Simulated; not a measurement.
# Mn2B: a trial structure relaxed, part 2 of 2

Aim: relax a trial structure of Mn2B and see where it ends.

DFT PBE, scalar-relativistic, plane waves, PAW. Earlier steps stand in the parts before.

## (4) Final relaxation

The end of the coarse run is made exact in the group found at a tolerance of 0.06 Å and reduced to its primitive cell.

Input file input.yaml:

```yaml
crystal:
  lattice:
    - [4.391219934, 0.0, 0.0]
    - [0.0, 4.391219934, 0.0]
    - [0.0, 0.0, 4.391219934]
  atoms:
    - { symbol: Mn, position: [0.25, 0.25, 0.25], spin: 2.76 }
    - { symbol: Mn, position: [0.75, 0.75, 0.25], spin: 2.76 }
    - { symbol: Mn, position: [0.75, 0.25, 0.75], spin: 2.76 }
    - { symbol: Mn, position: [0.25, 0.75, 0.75], spin: 2.76 }
    - { symbol: B, position: [0.0, 0.0, 0.0], spin: -0.21 }
    - { symbol: B, position: [0.5, 0.5, 0.5], spin: -0.21 }
basis:
  ecutwfc: 420
kpoints:
  mp_grid: { grid: [8, 8, 8] }
hamiltonian:
  xc: pbe
scf:
  occupations: { method: gaussian, width: 0.1 }
output:
  forces: true
  stress: true
  eigenvalues: true
  populations: true
  write_density: true
  write_potential: true
  elf: true
  volumetric_format: npy
magnetization:
  spin_polarized: true
relax:
  adjacent_minimum: "off"
  f_tol: 0.01
  max_steps: 80
  cell: { stress_tol: 0.05 }
```

On the command line:

```console
$ dft run input.yaml --threads 1 --pin off --max-ram 2560MiB --backend cpu --events-out ev --progress --plain --runs-dir out
```

The program printed:

```text
Warning: RAYON_NUM_THREADS=1 ignored (pool sized by the plan → 1); use --threads N
Engine: dft, x86_64-unknown-linux-gnu
Pseudopotentials: kind: paw
Pseudopotential: Mn, paw, valence charge 15, recommended cutoff 420 eV (normal), Mn.paw
Pseudopotential: B, paw, valence charge 3, recommended cutoff 420 eV (normal), B.paw
Functional definition: PBE
  parameter kappa = 0.804
  parameter beta = 0.06672455060314922
  exchange = pbe_x(kappa = kappa, mu = beta*pi^2/3)
  correlation = pbe_c(beta = beta)
Crystal: 6 atoms, lattice volume = 84.675 Å³
Basis set: ecut = 420 eV, 1647 PW (Γ), exchange–correlation on 60×60×60 points (8 copies of the dense FFT grid, shifted against one another)
Bands: 47, of which v1, the nominal top of the filled ones, is band 33 counted from 1 (32 counted from 0)
Symmetry: 48 space group operations
Space group: Pn-3m (ITA 224), of the structure as read, at distance tolerance 4.4e-5 Å
Magnetic group: BNS 224.110 (UNI 1612), of the structure as read, at distance tolerance 4.4e-5 Å
k-points: 35 of 512
Non-local potential: Mn, projectors of the file, l = 0: 3, l = 1: 2, l = 2: 3, l = 3: 1
Non-local potential: B, projectors of the file, l = 0: 2, l = 1: 2, l = 2: 1
PAW form: soft (Blöchl's): semilocal exchange-correlation on the pseudo side does not see the compensation charge
PAW one-centre angular grid: Mn, 590 points (default); XC on 64 Gauss nodes
PAW one-centre angular grid: B, 110 points (default); XC on 64 Gauss nodes
Initial density: superposition of atomic densities (chi_scale 0.1, normalization cell)
Starting moments: Σ|m| = 11.46 μB on 6 of 6 sites
Initial wavefunctions: pseudopotential atomic-orbital guess
Functional: x = pbe(κ = 0.804, μ = 0.2195149727645171), c = pbe(β = 0.06672455060314922)
SCF iter   1: F=—  HF=-15888.941471 eV  |F-HF|=—  |Δ(HF+E_count)|=         —  Δρ=5.49e-2 (↑3.84e-2 ↓5.49e-2)  dr2=5.70e0  dr2_m=8.26e-1  M=10.487 μB ∫|m|=11.061 μB  β_m=0.30  ethr=3.10e-3  ⟨swp⟩=5.9  Hψ=10331  notcnv=0
Mixer restart at iter 1: flushing history
preconditioner: auto → Kerker (q_TF=auto, 2.617 Å⁻¹)  [metal: Δε(μ)=0.014 eV  Ē_g=5.768 eV  σ=0.100 eV  W_gap=0.08  n_scr=26 (ndim 8)  ℏωp=23.5 eV  f_vac=0.000  D(μ)=4.22/eV (n_scr^D=32)]
spin=Collinear: Kerker preconditioning applied to the charge; magnetization (m = ρ↑ − ρ↓) channel mixes plain (no charge-response kernel on spin).
SCF iter   2: F=—  HF=-15894.495596 eV  |F-HF|=—  |Δ(HF+E_count)|=    5.55e0  Δρ=4.19e-2 (↑3.12e-2 ↓4.19e-2)  dr2=3.09e0  dr2_m=6.52e-1  M=10.807 μB ∫|m|=11.474 μB  β_m=0.61  ethr=3.10e-3  ⟨swp⟩=2.5  Hψ=5571  notcnv=0  defer=207
SCF iter   3: F=—  HF=-15901.427436 eV  |F-HF|=—  |Δ(HF+E_count)|=    6.93e0  Δρ=1.91e-2 (↑1.22e-2 ↓1.91e-2)  dr2=8.85e-1  dr2_m=9.26e-2  M=11.178 μB ∫|m|=12.063 μB  β_m=0.74  ethr=3.10e-3  ⟨swp⟩=2.9  Hψ=5683  notcnv=0  defer=205
SCF iter   4: F=—  HF=-15901.461162 eV  |F-HF|=—  |Δ(HF+E_count)|=   3.37e-2  Δρ=1.06e-2 (↑1.06e-2 ↓4.35e-3)  dr2=1.44e-1  dr2_m=1.80e-2  M=11.460 μB ∫|m|=12.569 μB  β_m=0.83  ethr=1.34e-3  ⟨swp⟩=2.9  Hψ=6003  notcnv=0  defer=215
SCF iter   5: F=—  HF=-15901.632379 eV  |F-HF|=—  |Δ(HF+E_count)|=         —  Δρ=3.95e-3 (↑3.95e-3 ↓3.09e-3)  dr2=5.46e-3  dr2_m=8.84e-3  M=11.515 μB ∫|m|=12.643 μB  β_m=0.83  ethr=2.19e-4  ⟨swp⟩=2.0  Hψ=5238  notcnv=0  defer=215
Mixer restart at iter 5: flushing history
SCF iter   6: F=—  HF=-15901.631857 eV  |F-HF|=—  |Δ(HF+E_count)|=   5.22e-4  Δρ=1.15e-3 (↑6.69e-4 ↓1.15e-3)  dr2=1.33e-3  dr2_m=1.94e-4  M=11.511 μB ∫|m|=12.650 μB  β_m=0.90  ethr=8.27e-6  ⟨swp⟩=2.4  Hψ=5387  notcnv=0  defer=215
SCF iter   7: F=—  HF=-15901.632016 eV  |F-HF|=—  |Δ(HF+E_count)|=   1.59e-4  Δρ=1.44e-3 (↑1.44e-3 ↓2.68e-4)  dr2=1.60e-3  dr2_m=3.75e-4  M=11.533 μB ∫|m|=12.679 μB  β_m=0.73  ethr=2.02e-6  ⟨swp⟩=2.0  Hψ=5950  notcnv=0  defer=215
SCF iter   8: F=—  HF=-15901.631562 eV  |F-HF|=—  |Δ(HF+E_count)|=   4.54e-4  Δρ=1.86e-4 (↑1.86e-4 ↓1.24e-4)  dr2=3.44e-5  dr2_m=8.76e-6  M=11.522 μB ∫|m|=12.668 μB  β_m=0.86  ethr=2.02e-6  ⟨swp⟩=2.1  Hψ=4692  notcnv=0  defer=215
SCF iter   9: F=—  HF=-15901.631582 eV  |F-HF|=—  |Δ(HF+E_count)|=   1.95e-5  Δρ=3.71e-5 (↑3.71e-5 ↓2.24e-5)  dr2=6.11e-7  dr2_m=4.53e-7  M=11.521 μB ∫|m|=12.667 μB  β_m=0.93  ethr=5.21e-8  ⟨swp⟩=2.4  Hψ=4705  notcnv=0  defer=215
SCF iter  10: F=—  HF=-15901.631582 eV  |F-HF|=—  |Δ(HF+E_count)|=   2.87e-7  Δρ=1.00e-5 (↑1.00e-5 ↓4.95e-6)  dr2=1.58e-7  dr2_m=7.18e-9  M=11.521 μB ∫|m|=12.667 μB  β_m=0.97  ethr=9.26e-10  ⟨swp⟩=2.5  Hψ=5596  notcnv=0  defer=215
SCF iter  11: F=—  HF=-15901.631582 eV  |F-HF|=—  |Δ(HF+E_count)|=   9.82e-9  Δρ=1.60e-6 (↑1.60e-6 ↓8.77e-7)  dr2=5.10e-9  dr2_m=3.46e-10  M=11.520 μB ∫|m|=12.666 μB  β_m=0.95  ethr=2.40e-10  ⟨swp⟩=2.0  Hψ=4296  notcnv=0  defer=215
SCF iter  12: F=-15901.631582 eV  HF=-15901.631582 eV  |F-HF|=2.96e-9  |Δ(HF+E_count)|=  8.64e-10  Δρ=1.23e-6 (↑1.23e-6 ↓1.00e-6)  dr2=3.87e-9  dr2_m=1.84e-11  M=11.520 μB ∫|m|=12.666 μB  ethr=7.73e-12  ⟨swp⟩=11.6  Hψ=18635  notcnv=0
SCF 1 converged in 12 iterations: F = -15901.631582 eV  dr2 = 3.87e-9
relax step   1: F+E_penalty+E_count = -15901.63158212 eV  Δ(F+E_penalty+E_count) = +0.000e0 eV  max|allowed force component| = 3.855e-18 eV/Å  Δτ_max = 0.0000 Å  P = +0.381 GPa  Ω = 84.675 Å³  (12 SCF iters, dr2 threshold 1.00e-7 eV, accepted)
[... 14 lines left out ...]
relax step   2: F+E_penalty+E_count = -15901.63179776 eV  Δ(F+E_penalty+E_count) = -2.156e-4 eV  max|allowed force component| = 6.399e-17 eV/Å  Δτ_max = 0.0000 Å  P = +0.232 GPa  Ω = 84.834 Å³  energy of the carried Pulay correction = -8.796e-5 eV  (7 SCF iters, dr2 threshold 3.63e-7 eV, accepted)
[... 12 lines left out ...]
relax step   3: F+E_penalty+E_count = -15901.63184049 eV  Δ(F+E_penalty+E_count) = -4.273e-5 eV  max|allowed force component| = 6.168e-17 eV/Å  Δτ_max = 0.0000 Å  P = -0.000 GPa  Ω = 85.083 Å³  energy of the carried Pulay correction = -2.259e-4 eV  (7 SCF iters, dr2 threshold 1.35e-7 eV, accepted)
[... 11 lines left out ...]
relax step   4: F+E_penalty+E_count = -15901.63203902 eV  Δ(F+E_penalty+E_count) = -1.985e-4 eV  max|allowed force component| = 5.089e-17 eV/Å  Δτ_max = 0.0000 Å  P = +0.002 GPa  Ω = 85.083 Å³  stress off target by 2.27e-3 GPa  SCF on the basis re-selected at this cell (its energy is not comparable with the rows above)  (7 SCF iters)
basis re-selected at this cell: Δ(F+E_penalty+E_count) = -1.985e-4 eV, ΔP = +0.003 GPa vs the last step (what re-selecting the basis moved, of the pressure what is left beyond the Pulay correction that the steps carried, after the strain that the cell walked since its last selection, with what the two solves' SCF thresholds leave and, on support functions, any second-order correction that the steps lacked; it is no measure of the basis error at this ecutwfc). This SCF's stress stands 2.27e-3 GPa from its target on what of the cell is left free (relax.cell.stress_tol is 5.00e-2 GPa) and its largest allowed force component is 5.09e-17 eV/Å (relax.f_tol is 1.00e-2 eV/Å): within both
SCF converged after 7 iterations
Magnetization: 11.5673 μB (38.7836 up, 27.2164 down)
Absolute magnetization: 12.7243 μB (∫|ρ↑−ρ↓|, with the PAW one-centre terms)
Spin contamination: 0.3321 ħ² per cell (⟨S²⟩ above its minimum at these occupations)
Per-site moments (μB) at R_I (Å): [(2.533434319322801, 0.7856069718143492), (2.5334343193228026, 0.7856069718143492), (2.5334343193228035, 0.7856069718143492), (2.533434319322801, 0.7856069718143492), (-0.1907790705926712, 0.7856069718143492), (-0.190779070592671, 0.7856069718143492)]
Free energy (F): -15901.632039 eV
Harris-Foulkes:  -15901.632039 eV  (|F-HF|=2.91e-11)
Internal energy: -15901.612823 eV  (E = F + TS)
E sigma→0 (E₀):  -15901.622431 eV
Entropy (-TS):   -0.019216 eV (-3.203 meV/atom)
Fermi energy:    10.735433 eV
--- Per-component energies (eV) ---
  E_band       = -1150.661346
  E_kinetic    = 1308.922282
  E_local      = -8880.251425  (includes V_loc(G=0)·N_el)
  E_nonlocal   = 1010.549888
  E_hartree    = 3639.272603
  E_xc         = -511.968432
  E_vxc        = -648.621937  (∫ρ·V_xc dr)
  E_paw        = -5369.852766  (= ΣΔE_a)
  E_vpaw       = -1219.805855  (= ΣTr[D̂ρ^β])
  E_aug_tail   = -0.000041  (compensation charges beyond the density's cutoff)
  E_ewald      = -7098.284932
  E_smearing   = -0.019216  (= −TS)
  E_closure    = 0.000000  (closes the sum)
  Σ components = -15901.632039   (vs F -15901.632039, Δ=0.00e0)
--- Forces (eV/Å), atoms counted from 1 ---
  atom   1  Mn    -0.00000000    -0.00000000     0.00000000
  atom   2  Mn     0.00000000     0.00000000    -0.00000000
  atom   3  Mn     0.00000000    -0.00000000     0.00000000
  atom   4  Mn     0.00000000     0.00000000     0.00000000
  atom   5  B     -0.00000000    -0.00000000     0.00000000
  atom   6  B      0.00000000     0.00000000    -0.00000000
  max |Σ_I F_I| component: 3.47e-29 eV/Å
--- Stress (GPa, compression-positive) ---
        0.002274       0.000000      -0.000000
        0.000000       0.002274       0.000000
       -0.000000       0.000000       0.002274
  P = ⅓ Tr σ = 0.0023 GPa (0.023 kbar)
--- Band table (eV; the first three rows and the last of 70) ---
  k-point 0 ↑: bands = ["-69.5851", "-69.5750", "-69.5750", "-69.5750", "-38.4915", "-38.4915", "-38.4545", "-38.4545", "-38.4545", "-38.4403", "-38.4403", "-38.4403", "-38.1504", "-38.0927", "-38.0927", "-38.0927", "1.6166", "5.9907", "5.9907", "5.9907", "6.0588", "7.0606", "7.8557", "7.8557", "8.3749", "8.3749", "8.3749", "9.2944", "9.2944", "9.7582", "9.7582", "9.7582", "9.8183", "9.8183", "9.8183", "10.0647", "10.0647", "10.0647", "11.8013", "11.8013", "12.2506", "12.2506", "12.2506", "13.8183", "13.8183", "13.8183", "19.6515"]
[... 3 lines left out ...]
--- Relaxed structure (3 steps of the walk, 3 accepted, 1 SCFs on fresh bases) ---
  F+E_penalty+E_count = -15901.63203902 eV   max|allowed force component| = 5.089e-17 eV/Å   (the final SCF, on the basis selected at the relaxed cell)
  cell:  # Å, volume = 85.0829 Å³
    - [4.3982583917988975, 1.2037062152420224e-35, -7.623472696532808e-35]
    - [-2.2870418089598426e-34, 4.3982583917988975, 4.012354050806741e-36]
    - [-4.4135894558874153e-35, 4.012354050806741e-36, 4.3982583917988975]
  atoms:
    - { symbol: Mn, position: [0.25, 0.25, 0.25] }
    - { symbol: Mn, position: [0.75, 0.75, 0.25] }
    - { symbol: Mn, position: [0.75, 0.25, 0.75] }
    - { symbol: Mn, position: [0.25, 0.75, 0.75] }
    - { symbol: B, position: [-4.085217535682535e-35, -1.196880578063497e-36, 9.625013793771064e-37] }
    - { symbol: B, position: [0.5, 0.5, 0.5] }
--- Löwdin populations: 6 sites ---
  site symbol       q [e]    m [muB]
     0     Mn     14.4193     3.1294
     1     Mn     14.4193     3.1294
     2     Mn     14.4193     3.1294
     3     Mn     14.4193     3.1294
     4      B      3.9556    -0.4755
     5      B      3.9556    -0.4755
  spilling = 0.006233 (of n_electrons = 66.000000)
```

It took 44 s on 1 thread of Intel Xeon 6975P-C (Granite Rapids), shared host; peak memory 0.56 GiB.

The steps of the relaxation:

| step | E - E(step 1) (eV/cell) | largest force component (eV/Å) | pressure (GPa) | volume (Å³) |
| --- | --- | --- | --- | --- |
| 1 | 0.0000 | 0.0000 | 0.38 | 84.68 |
| 2 | -0.0002 | 0.0000 | 0.23 | 84.83 |
| 3 | -0.0003 | 0.0000 | 0.00 | 85.08 |
| 4 | -0.0005 | 0.0000 | 0.00 | 85.08 |

Step 1 is the start. Step 4 repeats the geometry before it on a plane-wave basis chosen anew for that cell, so its energy need not be comparable with the rows above.

|  | before | after | change |
| --- | --- | --- | --- |
| a (Å) | 4.391 | 4.398 | +0.2 % |
| b (Å) | 4.391 | 4.398 | +0.2 % |
| c (Å) | 4.391 | 4.398 | +0.2 % |
| volume (Å³/atom) | 14.11 | 14.18 | +0.5 % |
| shortest distance (Å) | 1.901 | 1.905 | +0.2 % |
| space group (0.01 Å) | Pn-3m | Pn-3m | same |

Forces and stress were held to the start's 48 operations: a distortion of lower symmetry was not tested.

Per atom:

| atom | moment in the atom's sphere (μB) | Löwdin electrons |
| --- | --- | --- |
| Mn1 | 2.53 | 14.42 |
| Mn2 | 2.53 | 14.42 |
| Mn3 | 2.53 | 14.42 |
| Mn4 | 2.53 | 14.42 |
| B5 | -0.19 | 3.96 |
| B6 | -0.19 | 3.96 |

The Löwdin counts miss 0.41 of the 66 electrons, which the atomic orbitals do not span, so they are no charges.

Density in a lattice plane of the grid's cell (edges 4.40 and 4.40 Å, at 0.250 of the third edge), which holds Mn.

Ten even steps from '0' (0.08 e/Å³) to '9' (24.07 e/Å³):
```
000000000000000000000000
000000000000000000100000
000000000000000013331000
000000000000000136763100
000000000000000258985200
000000000000000136763100
000000000000000013331000
000000000000000000100000
000000000000000000000000
000000000000000000000000
000000000000000000000000
000000100000000000000000
000013331000000000000000
000136763100000000000000
000258985200000000000000
000136763100000000000000
000013331000000000000000
000000100000000000000000
000000000000000000000000
000000000000000000000000
```
Columns run along the first of these edges and rows up along the second, over one cell in 24 and 20 even steps from the bottom left corner. Atoms in the plane (fractional): Mn at (0.25, 0.25), Mn at (0.75, 0.75).

ELF in the same plane.

Ten even steps from ' ' (0.11) to '@' (0.88):
```
****++==::..        ......                ..::==
==++++==--::..    ......      ..::------::....::
::------::....              ..--++**##**++--....
  ..::::....                ::++##%%@@%%##++::  
    ......      ......      ::++%%@@@@@@%%++::  
              ....::::..    ::++##%%@@%%##++::  
            ....::------::....--++**##**++--..  
  ......    ..::--==++++==::....::------::..    
......        ..::==++****==::..                
....            ..--==******==--..            ..
..                ..::==****++==::..        ....
      ..::------::....::==++++==--::..    ......
    ..--++**##**++--....::------::....          
    ::++##%%@@%%##++::    ..::::....            
    ::++%%@@@@@@%%++::      ......      ......  
    ::++##%%@@%%##++::                ....::::..
::....--++**##**++--..              ....::------
==::....::------::..      ......    ..::--==++++
**==::..                ......        ..::==++**
****==--..            ......            ..--==**
```
Columns run along the first of these edges and rows up along the second, over one cell in 24 and 20 even steps from the bottom left corner. Atoms in the plane (fractional): Mn at (0.25, 0.25), Mn at (0.75, 0.75).

Both are smooth fields of the valence electrons: close to the nuclei they are not physical.

Spin density (up less down) in a lattice plane of the grid's cell (edges 4.40 and 4.40 Å, at 0.250 of the third edge), which holds Mn.

Ten even steps from '0' (-0.02 e/Å³) to '9' (5.10 e/Å³):
```
000000000000000000000000
000000000000000001110000
000000000000000123321000
000000000000000246763100
000000000000000258985200
000000000000000136764200
000000000000000012332100
000000000000000001110000
000000000000000000000000
000000000000000000000000
000000000000000000000000
000001110000000000000000
000123321000000000000000
000246763100000000000000
000258985200000000000000
000136764200000000000000
000012332100000000000000
000001110000000000000000
000000000000000000000000
000000000000000000000000
```
Columns run along the first of these edges and rows up along the second, over one cell in 24 and 20 even steps from the bottom left corner. Atoms in the plane (fractional): Mn at (0.25, 0.25), Mn at (0.75, 0.75).

Outside the cores ELF peaks at 0.74 beside B, off the lines to its neighbours, 0.8 Å from B.

## (5) Changed: pseudopotentials.kind paw, pseudopotentials.source jth, ecutwfc left out

Input file input.yaml:

```yaml
crystal:
  lattice:
    - [4.3982583918, 0.0, 0.0]
    - [0.0, 4.3982583918, 0.0]
    - [0.0, 0.0, 4.3982583918]
  atoms:
    - { symbol: Mn, position: [0.25, 0.25, 0.25], spin: 2.76 }
    - { symbol: Mn, position: [0.75, 0.75, 0.25], spin: 2.76 }
    - { symbol: Mn, position: [0.75, 0.25, 0.75], spin: 2.76 }
    - { symbol: Mn, position: [0.25, 0.75, 0.75], spin: 2.76 }
    - { symbol: B, position: [0.0, 0.0, 0.0], spin: -0.21 }
    - { symbol: B, position: [0.5, 0.5, 0.5], spin: -0.21 }
kpoints:
  mp_grid: { grid: [8, 8, 8] }
hamiltonian:
  xc: pbe
  pseudopotentials: { kind: paw, source: jth }
scf:
  occupations: { method: gaussian, width: 0.1 }
output:
  forces: true
  eigenvalues: true
  stress: true
magnetization:
  spin_polarized: true
```

On the command line:

```console
$ dft run input.yaml --threads 1 --pin off --max-ram 2560MiB --backend cpu --events-out ev --progress --plain --runs-dir out
```

The program printed, shortened:

```text
Warning: <dir> the checks of this Mn dataset prove no rule for summing its radial tables, as where they were carried onto another mesh than they were made on, and Gregory's rule is taken, under which a leading mesh point left out moves its sums only by what lay on the interval it spanned. [...]
Warning: <dir> the checks of this B dataset prove no rule for summing its radial tables, as where they were carried onto another mesh than they were made on, and Gregory's rule is taken, under which a leading mesh point left out moves its sums only by what lay on the interval it spanned. [...]
Warning: RAYON_NUM_THREADS=1 ignored (pool sized by the plan → 1); use --threads N
[...]
Pseudopotentials: kind: paw
Pseudopotential: Mn, paw, valence charge 15, recommended cutoff 1290 eV (normal), Mn.paw
Pseudopotential: B, paw, valence charge 3, recommended cutoff 630 eV (normal), B.paw
Functional definition: PBE
[...]
Crystal: 6 atoms, lattice volume = 85.083 Å³
Basis set: ecut = 1290 eV, 8925 PW (Γ), exchange–correlation on 108×108×108 points (8 copies of the dense FFT grid, shifted against one another)
[...]
SCF converged after 11 iterations
Magnetization: 11.5740 μB (38.7870 up, 27.2130 down)
Absolute magnetization: 12.7331 μB (∫|ρ↑−ρ↓|, with the PAW one-centre terms)
Spin contamination: 0.3320 ħ² per cell (⟨S²⟩ above its minimum at these occupations)
Per-site moments (μB) at R_I (Å): [(2.5249667915592084, 0.7856069718145463), (2.524966791559207, 0.7856069718145462), (2.524966791559208, 0.7856069718145462), (2.524966791559208, 0.7856069718145462), (-0.1913433070464634, 0.7856069718145462), (-0.19134330704646332, 0.7856069718145463)]
Free energy (F): -15899.854604 eV
[...]
E sigma→0 (E₀):  -15899.845012 eV
Entropy (-TS):   -0.019183 eV (-3.197 meV/atom)
Fermi energy:    11.441169 eV
[...]
--- Forces (eV/Å), atoms counted from 1 ---
  atom   1  Mn     0.00000000     0.00000000     0.00000000
  atom   2  Mn     0.00000000     0.00000000    -0.00000000
  atom   3  Mn     0.00000000    -0.00000000     0.00000000
  atom   4  Mn     0.00000000    -0.00000000    -0.00000000
  atom   5  B      0.00000000    -0.00000000    -0.00000000
  atom   6  B     -0.00000000    -0.00000000     0.00000000
[...]
--- Stress (GPa, compression-positive) ---
        0.326579       0.000000      -0.000000
        0.000000       0.326579       0.000000
        0.000000       0.000000       0.326579
  P = ⅓ Tr σ = 0.3266 GPa (3.266 kbar)
--- Band table (eV; the first three rows and the last of 70) ---
[...]
```

Run time: 47 s. Hardware: 1 thread of Intel Xeon 6975P-C (Granite Rapids), shared host; peak memory 1.3 GiB.

| run | ending | energy change | pressure (GPa) | gap (eV) | abs. moment (μB) | force (eV/Å) | cycles | time |
| --- | --- | --- | --- | --- | --- | --- | --- | --- |
| step 4 | converged | - | 0.0 | 0.00 | 12.72 | 0.00 | - | 44 s |
| variant | converged | not comparable | 0.3 | 0.00 | 12.73 | 0.00 | 11 | 47 s |

After a change of potentials the difference of the totals has no physical meaning; the pressure goes from 0.0 to 0.3 GPa. The cutoff changed too.

## (6) Results

The summary covers parts 1 to 2. Changes of volume or cell count from the first structure of part 1.

| quantity | value |
| --- | --- |
| symmetry at the end (tolerance 0.05 Å) | space group Pn-3m (No. 224) |
| conventional cell | a = 4.398 Å, b = 4.398 Å, c = 4.398 Å, α = 90.00°, β = 90.00°, γ = 90.00° |
| volume | 14.18 Å³/atom |
| energy over the elements | +0.94 eV/atom |
| gap on the mesh | none (metal) |
| total moment | 11.57 μB/cell |

**Reading.** The space group Pn-3m (No. 224) is kept, and the volume per atom grows by 23.0 % from the first guess. With a positive formation energy it can't be a ground state. No finished test with a distortion of lower symmetry is shown, so the end may be a saddle point. Other magnetic orders were not searched.
